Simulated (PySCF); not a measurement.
# B2FH7N2: core binding energies at several levels of theory

How much do the core binding energies of B2FH7N2 (`F[BH-]1[NH2+][BH2-][NH2+]1`) depend on the level of theory, and what does each level cost?

Computed with PySCF 2.14.0, with density-fitted response routines of our own, on a single molecule in the gas phase. Atoms count from 0, in the outputs and in this text.

## Step 1: The starting structure

12 atoms, charge 0, multiplicity 1; geometry from: GFN2-xTB. The atoms were then displaced at random by about 0.01 Å, so the start is not that level's minimum.

Bonds of the start (Å): F0–B1 1.39, B1–N2 1.59, N2–B3 1.57, B3–N4 1.56, N4–B1 1.58, B1–H5 1.18, N2–H6 1.00, N2–H7 1.01, B3–H8 1.19, B3–H9 1.21, N4–H10 1.03, N4–H11 1.00.

## Step 2: Relaxing the molecule at PBE0-D3(BJ)/def2-SVP

The job: settings as JSON, then the geometry in Å.

```
{"job": {"xc": "PBE0", "basis": "def2-SVP", "d3": "d3bj", "grid": 1, "shake": 0.01, "kind": "geom"}, "charge": 0, "multiplicity": 1}
F      1.886900    -0.007760    -1.082700
B      1.070540    -0.135880     0.031190
N     -0.162200    -1.096870    -0.284680
B     -1.082060     0.099300     0.139300
N      0.108930     1.107260     0.186270
H      1.688240    -0.405750     1.003740
H     -0.181920    -1.334970    -1.259190
H     -0.188140    -1.942990     0.257180
H     -1.902280     0.373530    -0.682660
H     -1.567710    -0.084640     1.233070
H      0.202500     1.665450     1.045500
H      0.166890     1.735050    -0.596050
```

Launch:

```bash
> OMP_NUM_THREADS=1 python probes_run.py task.json out
```

The driver reads the jobs from task.json and runs them one after another.

What it wrote:

```text
step   0  E = -262.93007168  max force = 0.021993
step   1  E = -262.93320787  max force = 0.005357
step   2  E = -262.93330746  max force = 0.001891
step   3  E = -262.93332654  max force = 0.000511
step   4  E = -262.93332898  max force = 0.000398
optimisation converged
```

Run time: 14 s. Hardware: 1 thread of Arm Neoverse V2, shared host; peak memory 0.44 GiB.

Along the way:

```
step  energy from step 0 (eV)  largest force component (eV/Å)
   0                   0.0000                          1.1309
   1                  -0.0853                          0.2755
   2                  -0.0881                          0.0972
   3                  -0.0886                          0.0263
   4                  -0.0886                          0.0205
```

Close pairs (by a distance rule), those that changed most:

| bond | before (Å) | after (Å) | change (Å) |
| --- | --- | --- | --- |
| B3–N4 | 1.561 | 1.599 | +0.038 |
| B1–H5 | 1.183 | 1.220 | +0.037 |
| N2–B3 | 1.567 | 1.599 | +0.031 |
| B3–H8 | 1.193 | 1.217 | +0.024 |
| N2–H6 | 1.003 | 1.018 | +0.015 |
| B1–N4 | 1.579 | 1.594 | +0.015 |
| N4–H11 | 1.005 | 1.018 | +0.013 |
| N4–H10 | 1.029 | 1.016 | -0.013 |

The end geometry stands in the next job.

```csv
at the end point,value
point group (found at 0.08 Å tolerance),Cs
"rotational constants (GHz, main isotopes)","8.206, 4.488, 3.383"
dipole moment (D),0.59
```

## Step 3: X-ray photoelectron lines: SCAN, X2C

The job: settings as JSON, then the geometry in Å.

```
{"job": {"kind": "xps"}, "charge": 0, "multiplicity": 1}
F      1.544948     0.114130    -1.143105
B      0.797117    -0.043521     0.004029
N     -0.440129    -1.014652    -0.253280
B     -1.387608     0.192819     0.193973
N     -0.156372     1.211636     0.240395
H      1.419915    -0.344556     1.009495
H     -0.524749    -1.282296    -1.232234
H     -0.469550    -1.855149     0.316215
H     -2.209061     0.485750    -0.655051
H     -1.839271     0.003647     1.307565
H     -0.013711     1.713303     1.112012
H     -0.123026     1.878937    -0.527949
```

Method: delta-SCF UKS SCAN, pcX-2 on the ionised atom, pcseg-1 elsewhere, spin-free X2C.

What it wrote:

```text
ground state, core basis on atom 0 (F), 136 functions
  cycle   1  E = -263.38603068  |g| = 7.01e-01
  cycle   2  E = -263.26467855  |g| = 1.18e+00
  cycle   3  E = -263.47259909  |g| = 1.15e-01
  cycle   4  E = -263.47479378  |g| = 4.91e-02
  cycle   5  E = -263.47527493  |g| = 9.89e-03
  cycle   6  E = -263.47529495  |g| = 4.39e-03
  cycle   7  E = -263.47530069  |g| = 6.84e-04
  cycle   8  E = -263.47530136  |g| = 1.47e-04
  E(ground) = -263.48138345 Eh
hole in F 1s of atom 0
  cycle   1  E = -237.16622356  |g| = 2.58e+00
  cycle   2  E = -237.18684489  |g| = 2.08e+00
  cycle   3  E = -238.02749913  |g| = 2.77e-01
  cycle   4  E = -238.03872206  |g| = 1.43e-01
  cycle   5  E = -238.04766886  |g| = 2.88e-02
  cycle   6  E = -238.04799977  |g| = 7.24e-03
  cycle   7  E = -238.04802492  |g| = 1.89e-03
  cycle   8  E = -238.04802496  |g| = 4.90e-04
  E(ion) = -238.06140290 Eh   <S^2> = 0.7564   hole on atom = 1.000   binding energy = 691.713 eV
ground state, core basis on atom 1 (B), 136 functions
  cycle   1  E = -263.42770787  |g| = 1.04e-01
  cycle   2  E = -263.42514954  |g| = 1.60e-01
  cycle   3  E = -263.42908569  |g| = 1.32e-02
  cycle   4  E = -263.42910649  |g| = 7.38e-03
  cycle   5  E = -263.42911648  |g| = 1.05e-03
  cycle   6  E = -263.42911830  |g| = 2.11e-04
  E(ground) = -263.43489305 Eh
hole in B 1s of atom 1
  cycle   1  E = -255.78753528  |g| = 1.17e+00
  cycle   2  E = -255.27462822  |g| = 1.51e+00
  cycle   3  E = -256.13340206  |g| = 3.53e-01
  cycle   4  E = -256.16832357  |g| = 2.02e-01
  cycle   5  E = -256.18131082  |g| = 3.88e-02
  cycle   6  E = -256.18171698  |g| = 1.94e-02
  cycle   7  E = -256.18184883  |g| = 6.56e-03
  cycle   8  E = -256.18186952  |g| = 1.10e-03
  cycle   9  E = -256.18187042  |g| = 5.51e-04
  cycle  10  E = -256.18187100  |g| = 3.43e-04
  E(ion) = -256.18957458 Eh   <S^2> = 0.7685   hole on atom = 1.000   binding energy = 197.155 eV
ground state, core basis on atom 2 (N), 136 functions
  cycle   1  E = -263.44455437  |g| = 7.22e-02
  cycle   2  E = -263.44455497  |g| = 1.13e-02
  cycle   3  E = -263.44452317  |g| = 1.72e-02
  cycle   4  E = -263.44457739  |g| = 1.21e-03
  cycle   5  E = -263.44457759  |g| = 3.14e-04
  E(ground) = -263.44654356 Eh
hole in N 1s of atom 2
  cycle   1  E = -247.83129007  |g| = 1.86e+00
  cycle   2  E = -247.24482292  |g| = 2.04e+00
  cycle   3  E = -248.46431370  |g| = 4.05e-01
  cycle   4  E = -248.49825898  |g| = 2.44e-01
  cycle   5  E = -248.51650690  |g| = 4.93e-02
  cycle   6  E = -248.51719341  |g| = 1.70e-02
  cycle   7  E = -248.51730602  |g| = 5.65e-03
  cycle   8  E = -248.51732096  |g| = 1.64e-03
  cycle   9  E = -248.51732296  |g| = 6.53e-04
  cycle  10  E = -248.51732338  |g| = 1.52e-04
  E(ion) = -248.51942867 Eh   <S^2> = 0.7649   hole on atom = 1.000   binding energy = 406.187 eV
ground state, core basis on atom 3 (B), 136 functions
  cycle   1  E = -263.42503619  |g| = 4.96e-02
  cycle   2  E = -263.42500357  |g| = 2.63e-02
  cycle   3  E = -263.42512219  |g| = 1.48e-02
  cycle   4  E = -263.42517436  |g| = 3.16e-03
  cycle   5  E = -263.42517578  |g| = 3.90e-04
  E(ground) = -263.43073584 Eh
hole in B 1s of atom 3
  cycle   1  E = -255.83546943  |g| = 1.17e+00
  cycle   2  E = -255.24656839  |g| = 1.51e+00
  cycle   3  E = -256.19812347  |g| = 3.13e-01
  cycle   4  E = -256.23041533  |g| = 1.84e-01
  cycle   5  E = -256.24220057  |g| = 3.38e-02
  cycle   6  E = -256.24251706  |g| = 1.51e-02
  cycle   7  E = -256.24257435  |g| = 9.26e-03
  cycle   8  E = -256.24261298  |g| = 1.31e-03
  cycle   9  E = -256.24261546  |g| = 6.31e-04
  cycle  10  E = -256.24261551  |g| = 1.86e-04
  E(ion) = -256.24862583 Eh   <S^2> = 0.7716   hole on atom = 1.000   binding energy = 195.435 eV
```

Run time: 21 s. Hardware: 1 thread of Arm Neoverse V2, shared host; peak memory 0.45 GiB.

The holes in one table. −ε is the ground-state orbital energy:

```csv
hole,stands for,environment,ΔSCF (eV),−ε (eV),⟨S²⟩
F1s on F0,F0,fluorine bonded to B,691.71,665.5,0.756
B1s on B1,B1,"boron bonded to F, 2 N, H, in a 4-membered ring",197.16,181.0,0.768
N1s on N2,"N2, N4",donor nitrogen of a Lewis adduct,406.19,386.7,0.765
B1s on B3,B3,"boron bonded to 2 N, 2 H, in a 4-membered ring",195.44,179.6,0.772
```

Each hole run stands for the others of its class of like atoms.

## Step 4: Core-electron binding energies: B3LYP, X2C

Settings changed since step 3:

```diff
@@ -1,2 +1,2 @@
-{"job": {"kind": "xps"}, "charge": 0, "multiplicity": 1}
+{"job": {"kind": "xps", "xc": "B3LYP"}, "charge": 0, "multiplicity": 1}
 F      1.544948     0.114130    -1.143105
```

Method: delta-SCF UKS B3LYP, pcX-2 on the ionised atom, pcseg-1 elsewhere, spin-free X2C.

What it wrote:

```text
ground state, core basis on atom 0 (F), 136 functions
  cycle   1  E = -263.52184738  |g| = 6.30e-01
  cycle   2  E = -263.45596260  |g| = 9.68e-01
  cycle   3  E = -263.59542750  |g| = 7.96e-02
  cycle   4  E = -263.59653260  |g| = 3.61e-02
  cycle   5  E = -263.59680113  |g| = 8.62e-03
  cycle   6  E = -263.59681690  |g| = 2.34e-03
  cycle   7  E = -263.59681862  |g| = 1.89e-04
  E(ground) = -263.59688803 Eh
hole in F 1s of atom 0
  cycle   1  E = -237.29814251  |g| = 2.60e+00
  cycle   2  E = -237.39312493  |g| = 2.05e+00
  cycle   3  E = -238.17451600  |g| = 2.41e-01
  cycle   4  E = -238.18298075  |g| = 1.11e-01
  cycle   5  E = -238.18817139  |g| = 1.24e-02
  cycle   6  E = -238.18822970  |g| = 2.76e-03
  cycle   7  E = -238.18823330  |g| = 6.03e-04
  cycle   8  E = -238.18823350  |g| = 1.66e-04
  E(ion) = -238.18824581 Eh   <S^2> = 0.7543   hole on atom = 1.000   binding energy = 691.404 eV
ground state, core basis on atom 1 (B), 136 functions
  cycle   1  E = -263.54666949  |g| = 6.27e-02
  cycle   2  E = -263.54611071  |g| = 8.14e-02
  cycle   3  E = -263.54714102  |g| = 8.58e-03
  cycle   4  E = -263.54715102  |g| = 3.64e-03
  cycle   5  E = -263.54715295  |g| = 5.55e-04
  cycle   6  E = -263.54715433  |g| = 1.06e-04
  E(ground) = -263.54713240 Eh
hole in B 1s of atom 1
  cycle   1  E = -255.88990711  |g| = 1.18e+00
  cycle   2  E = -255.57482401  |g| = 1.35e+00
  cycle   3  E = -256.25362492  |g| = 3.09e-01
  cycle   4  E = -256.28201413  |g| = 1.58e-01
  cycle   5  E = -256.29021939  |g| = 2.04e-02
  cycle   6  E = -256.29034853  |g| = 1.13e-02
  cycle   7  E = -256.29039808  |g| = 1.84e-03
  cycle   8  E = -256.29039992  |g| = 5.31e-04
  cycle   9  E = -256.29040078  |g| = 1.72e-04
  E(ion) = -256.29041116 Eh   <S^2> = 0.7590   hole on atom = 1.000   binding energy = 197.465 eV
ground state, core basis on atom 2 (N), 136 functions
  cycle   1  E = -263.55777463  |g| = 5.48e-02
  cycle   2  E = -263.55768980  |g| = 3.06e-02
  cycle   3  E = -263.55776644  |g| = 2.37e-02
  cycle   4  E = -263.55786843  |g| = 2.03e-03
  cycle   5  E = -263.55787003  |g| = 2.99e-04
  E(ground) = -263.55813269 Eh
hole in N 1s of atom 2
  cycle   1  E = -247.95354558  |g| = 1.87e+00
  cycle   2  E = -247.49611679  |g| = 1.98e+00
  cycle   3  E = -248.60138477  |g| = 3.17e-01
  cycle   4  E = -248.62639478  |g| = 1.54e-01
  cycle   5  E = -248.63379598  |g| = 3.07e-02
  cycle   6  E = -248.63408956  |g| = 7.08e-03
  cycle   7  E = -248.63410811  |g| = 2.65e-03
  cycle   8  E = -248.63411199  |g| = 7.35e-04
  cycle   9  E = -248.63411228  |g| = 2.96e-04
  E(ion) = -248.63435983 Eh   <S^2> = 0.7585   hole on atom = 1.000   binding energy = 406.097 eV
ground state, core basis on atom 3 (B), 136 functions
  cycle   1  E = -263.54306390  |g| = 3.77e-02
  cycle   2  E = -263.54301679  |g| = 2.70e-02
  cycle   3  E = -263.54313475  |g| = 1.25e-02
  cycle   4  E = -263.54316534  |g| = 2.17e-03
  cycle   5  E = -263.54316719  |g| = 3.28e-04
  E(ground) = -263.54325080 Eh
hole in B 1s of atom 3
  cycle   1  E = -255.93652037  |g| = 1.18e+00
  cycle   2  E = -255.58619060  |g| = 1.34e+00
  cycle   3  E = -256.31856563  |g| = 2.62e-01
  cycle   4  E = -256.34345331  |g| = 1.33e-01
  cycle   5  E = -256.35030528  |g| = 1.83e-02
  cycle   6  E = -256.35046585  |g| = 3.09e-03
  cycle   7  E = -256.35047129  |g| = 2.11e-03
  cycle   8  E = -256.35047291  |g| = 8.30e-04
  cycle   9  E = -256.35047389  |g| = 2.08e-04
  E(ion) = -256.35056708 Eh   <S^2> = 0.7597   hole on atom = 1.000   binding energy = 195.723 eV
```

Wall time 19 s (1 thread of Arm Neoverse V2, shared host); peak memory 0.55 GiB.

Binding energies by hole, beside the orbital energy of the ground state; the difference holds orbital relaxation and, for a density functional, its self-interaction error:

```
     hole  stands for                                      environment  ΔSCF (eV)  −ε (eV)   ⟨S²⟩
F1s on F0          F0                             fluorine bonded to B     691.40    670.9  0.754
B1s on B1          B1  boron bonded to F, 2 N, H, in a 4-membered ring     197.47    184.7  0.759
N1s on N2      N2, N4                 donor nitrogen of a Lewis adduct     406.10    390.5  0.758
B1s on B3          B3   boron bonded to 2 N, 2 H, in a 4-membered ring     195.72    183.3  0.760
```

Each hole run stands for the others of its class of like atoms.

## Step 5: X-ray photoelectron lines: PBE0, X2C

Settings changed since step 4:

```diff
@@ -1,2 +1,2 @@
-{"job": {"kind": "xps", "xc": "B3LYP"}, "charge": 0, "multiplicity": 1}
+{"job": {"kind": "xps", "xc": "PBE0"}, "charge": 0, "multiplicity": 1}
 F      1.544948     0.114130    -1.143105
```

Level: delta-SCF UKS PBE0, pcX-2 on the ionised atom, pcseg-1 elsewhere, spin-free X2C.

What it wrote:

```text
ground state, core basis on atom 0 (F), 136 functions
  cycle   1  E = -263.22303494  |g| = 5.73e-01
  cycle   2  E = -263.18849434  |g| = 8.16e-01
  cycle   3  E = -263.28578938  |g| = 6.57e-02
  cycle   4  E = -263.28655254  |g| = 2.95e-02
  cycle   5  E = -263.28673918  |g| = 6.97e-03
  cycle   6  E = -263.28674846  |g| = 2.02e-03
  cycle   7  E = -263.28674997  |g| = 1.80e-04
  E(ground) = -263.28686940 Eh
hole in F 1s of atom 0
  cycle   1  E = -237.00778020  |g| = 2.60e+00
  cycle   2  E = -237.18875499  |g| = 1.94e+00
  cycle   3  E = -237.89022375  |g| = 2.18e-01
  cycle   4  E = -237.89778455  |g| = 9.27e-02
  cycle   5  E = -237.90137885  |g| = 1.05e-02
  cycle   6  E = -237.90142192  |g| = 2.27e-03
  cycle   7  E = -237.90142449  |g| = 5.91e-04
  cycle   8  E = -237.90142477  |g| = 1.61e-04
  E(ion) = -237.90146100 Eh   <S^2> = 0.7549   hole on atom = 1.000   binding energy = 690.772 eV
ground state, core basis on atom 1 (B), 136 functions
  cycle   1  E = -263.23579946  |g| = 7.96e-02
  cycle   2  E = -263.23512332  |g| = 9.37e-02
  cycle   3  E = -263.23648036  |g| = 1.10e-02
  cycle   4  E = -263.23649791  |g| = 3.50e-03
  cycle   5  E = -263.23650038  |g| = 4.35e-04
  E(ground) = -263.23645809 Eh
hole in B 1s of atom 1
  cycle   1  E = -255.60791090  |g| = 1.18e+00
  cycle   2  E = -255.39677790  |g| = 1.24e+00
  cycle   3  E = -255.97325645  |g| = 2.94e-01
  cycle   4  E = -256.00041014  |g| = 1.35e-01
  cycle   5  E = -256.00644689  |g| = 1.81e-02
  cycle   6  E = -256.00655515  |g| = 9.37e-03
  cycle   7  E = -256.00659049  |g| = 1.88e-03
  cycle   8  E = -256.00659416  |g| = 6.38e-04
  cycle   9  E = -256.00659500  |g| = 1.85e-04
  E(ion) = -256.00658294 Eh   <S^2> = 0.7635   hole on atom = 1.000   binding energy = 196.735 eV
ground state, core basis on atom 2 (N), 136 functions
  cycle   1  E = -263.24802315  |g| = 7.34e-02
  cycle   2  E = -263.24797690  |g| = 2.50e-02
  cycle   3  E = -263.24796420  |g| = 2.68e-02
  cycle   4  E = -263.24809436  |g| = 1.19e-03
  cycle   5  E = -263.24809443  |g| = 2.04e-04
  E(ground) = -263.24836405 Eh
hole in N 1s of atom 2
  cycle   1  E = -247.65840124  |g| = 1.87e+00
  cycle   2  E = -247.32589496  |g| = 1.86e+00
  cycle   3  E = -248.31135567  |g| = 2.97e-01
  cycle   4  E = -248.33491109  |g| = 1.30e-01
  cycle   5  E = -248.34023621  |g| = 2.64e-02
  cycle   6  E = -248.34045969  |g| = 5.90e-03
  cycle   7  E = -248.34047369  |g| = 2.54e-03
  cycle   8  E = -248.34047763  |g| = 7.72e-04
  cycle   9  E = -248.34047777  |g| = 2.87e-04
  E(ion) = -248.34070871 Eh   <S^2> = 0.7604   hole on atom = 1.000   binding energy = 405.658 eV
ground state, core basis on atom 3 (B), 136 functions
  cycle   1  E = -263.23205940  |g| = 5.02e-02
  cycle   2  E = -263.23199980  |g| = 2.99e-02
  cycle   3  E = -263.23212459  |g| = 1.69e-02
  cycle   4  E = -263.23218144  |g| = 1.85e-03
  cycle   5  E = -263.23218226  |g| = 2.82e-04
  E(ground) = -263.23227830 Eh
hole in B 1s of atom 3
  cycle   1  E = -255.65329623  |g| = 1.18e+00
  cycle   2  E = -255.42052144  |g| = 1.22e+00
  cycle   3  E = -256.03695955  |g| = 2.47e-01
  cycle   4  E = -256.06071247  |g| = 1.10e-01
  cycle   5  E = -256.06545954  |g| = 1.62e-02
  cycle   6  E = -256.06558822  |g| = 3.26e-03
  cycle   7  E = -256.06559508  |g| = 2.22e-03
  cycle   8  E = -256.06559868  |g| = 8.99e-04
  cycle   9  E = -256.06559918  |g| = 2.25e-04
  E(ion) = -256.06571395 Eh   <S^2> = 0.7645   hole on atom = 1.000   binding energy = 195.012 eV
```

It took 17 s on 1 thread of Arm Neoverse V2, shared host; peak memory 0.52 GiB.

Binding energies by hole, beside the orbital energy of the ground state; the difference holds orbital relaxation and, for a density functional, its self-interaction error:

| hole | stands for | environment | ΔSCF (eV) | −ε (eV) | ⟨S²⟩ |
| --- | --- | --- | --- | --- | --- |
| F1s on F0 | F0 | fluorine bonded to B | 690.77 | 673.3 | 0.755 |
| B1s on B1 | B1 | boron bonded to F, 2 N, H, in a 4-membered ring | 196.73 | 185.5 | 0.764 |
| N1s on N2 | N2, N4 | donor nitrogen of a Lewis adduct | 405.66 | 392.3 | 0.760 |
| B1s on B3 | B3 | boron bonded to 2 N, 2 H, in a 4-membered ring | 195.01 | 184.1 | 0.765 |

Each hole run stands for the others of its class of like atoms.

## Step 6: Core-electron binding energies: PBE, X2C

Settings changed since step 5:

```diff
@@ -1,2 +1,2 @@
-{"job": {"kind": "xps", "xc": "PBE0"}, "charge": 0, "multiplicity": 1}
+{"job": {"kind": "xps", "xc": "PBE"}, "charge": 0, "multiplicity": 1}
 F      1.544948     0.114130    -1.143105
```

Level: delta-SCF UKS PBE, pcX-2 on the ionised atom, pcseg-1 elsewhere, spin-free X2C.

What it wrote:

```text
ground state, core basis on atom 0 (F), 136 functions
  cycle   1  E = -263.17162095  |g| = 6.61e-01
  cycle   2  E = -263.00188675  |g| = 1.25e+00
  cycle   3  E = -263.25704286  |g| = 1.38e-01
  cycle   4  E = -263.26087283  |g| = 5.14e-02
  cycle   5  E = -263.26138667  |g| = 1.55e-02
  cycle   6  E = -263.26143887  |g| = 4.77e-03
  cycle   7  E = -263.26144259  |g| = 5.32e-04
  cycle   8  E = -263.26144374  |g| = 1.39e-04
  E(ground) = -263.26159167 Eh
hole in F 1s of atom 0
  cycle   1  E = -236.98592134  |g| = 2.61e+00
  cycle   2  E = -236.78939618  |g| = 2.32e+00
  cycle   3  E = -237.84623105  |g| = 3.55e-01
  cycle   4  E = -237.85818975  |g| = 2.42e-01
  cycle   5  E = -237.88364420  |g| = 3.26e-02
  cycle   6  E = -237.88401883  |g| = 1.06e-02
  cycle   7  E = -237.88407923  |g| = 1.38e-03
  cycle   8  E = -237.88407950  |g| = 3.07e-04
  E(ion) = -237.88411951 Eh   <S^2> = 0.7539   hole on atom = 1.000   binding energy = 690.556 eV
ground state, core basis on atom 1 (B), 136 functions
  cycle   1  E = -263.21104434  |g| = 8.34e-02
  cycle   2  E = -263.20945149  |g| = 1.18e-01
  cycle   3  E = -263.21159627  |g| = 2.27e-02
  cycle   4  E = -263.21166852  |g| = 7.81e-03
  cycle   5  E = -263.21168309  |g| = 1.12e-03
  cycle   6  E = -263.21168213  |g| = 2.09e-04
  E(ground) = -263.21165318 Eh
hole in B 1s of atom 1
  cycle   1  E = -255.59578959  |g| = 1.19e+00
  cycle   2  E = -254.82696466  |g| = 1.72e+00
  cycle   3  E = -255.94025697  |g| = 3.87e-01
  cycle   4  E = -255.97750460  |g| = 2.48e-01
  cycle   5  E = -255.99801022  |g| = 4.16e-02
  cycle   6  E = -255.99850785  |g| = 2.59e-02
  cycle   7  E = -255.99876761  |g| = 2.74e-03
  cycle   8  E = -255.99877047  |g| = 4.59e-04
  E(ion) = -255.99878029 Eh   <S^2> = 0.7615   hole on atom = 1.000   binding energy = 196.272 eV
ground state, core basis on atom 2 (N), 136 functions
  cycle   1  E = -263.22282141  |g| = 9.22e-02
  cycle   2  E = -263.22255741  |g| = 4.48e-02
  cycle   3  E = -263.22238537  |g| = 5.48e-02
  cycle   4  E = -263.22294530  |g| = 4.16e-03
  cycle   5  E = -263.22294876  |g| = 7.00e-04
  cycle   6  E = -263.22294855  |g| = 2.49e-04
  E(ground) = -263.22326610 Eh
hole in N 1s of atom 2
  cycle   1  E = -247.64585994  |g| = 1.88e+00
  cycle   2  E = -246.71718717  |g| = 2.30e+00
  cycle   3  E = -248.25759424  |g| = 4.53e-01
  cycle   4  E = -248.29244123  |g| = 3.31e-01
  cycle   5  E = -248.32712663  |g| = 6.49e-02
  cycle   6  E = -248.32841935  |g| = 2.10e-02
  cycle   7  E = -248.32859144  |g| = 4.85e-03
  cycle   8  E = -248.32860098  |g| = 1.30e-03
  cycle   9  E = -248.32860178  |g| = 2.48e-04
  E(ion) = -248.32887996 Eh   <S^2> = 0.7584   hole on atom = 1.000   binding energy = 405.297 eV
ground state, core basis on atom 3 (B), 136 functions
  cycle   1  E = -263.20770760  |g| = 6.01e-02
  cycle   2  E = -263.20751030  |g| = 3.94e-02
  cycle   3  E = -263.20762827  |g| = 3.14e-02
  cycle   4  E = -263.20783260  |g| = 4.05e-03
  cycle   5  E = -263.20783526  |g| = 7.55e-04
  cycle   6  E = -263.20783541  |g| = 2.74e-04
  E(ground) = -263.20791569 Eh
hole in B 1s of atom 3
  cycle   1  E = -255.63987884  |g| = 1.19e+00
  cycle   2  E = -254.68787950  |g| = 1.77e+00
  cycle   3  E = -255.99560055  |g| = 3.73e-01
  cycle   4  E = -256.03005654  |g| = 2.75e-01
  cycle   5  E = -256.05450115  |g| = 5.11e-02
  cycle   6  E = -256.05531690  |g| = 2.55e-02
  cycle   7  E = -256.05557000  |g| = 3.30e-03
  cycle   8  E = -256.05557503  |g| = 6.59e-04
  cycle   9  E = -256.05557504  |g| = 2.37e-04
  E(ion) = -256.05567486 Eh   <S^2> = 0.7625   hole on atom = 1.000   binding energy = 194.622 eV
```

It took 11 s on 1 thread of Arm Neoverse V2, shared host; peak memory 0.52 GiB.

Binding energies by hole, beside the orbital energy of the ground state; the difference holds orbital relaxation and, for a density functional, its self-interaction error:

```
     hole  stands for                                      environment  ΔSCF (eV)  −ε (eV)   ⟨S²⟩
F1s on F0          F0                             fluorine bonded to B     690.56    659.4  0.754
B1s on B1          B1  boron bonded to F, 2 N, H, in a 4-membered ring     196.27    177.9  0.762
N1s on N2      N2, N4                 donor nitrogen of a Lewis adduct     405.30    381.5  0.758
B1s on B3          B3   boron bonded to 2 N, 2 H, in a 4-membered ring     194.62    176.6  0.762
```

Each hole run stands for the others of its class of like atoms.

(Part 1 of 2 ends here.)
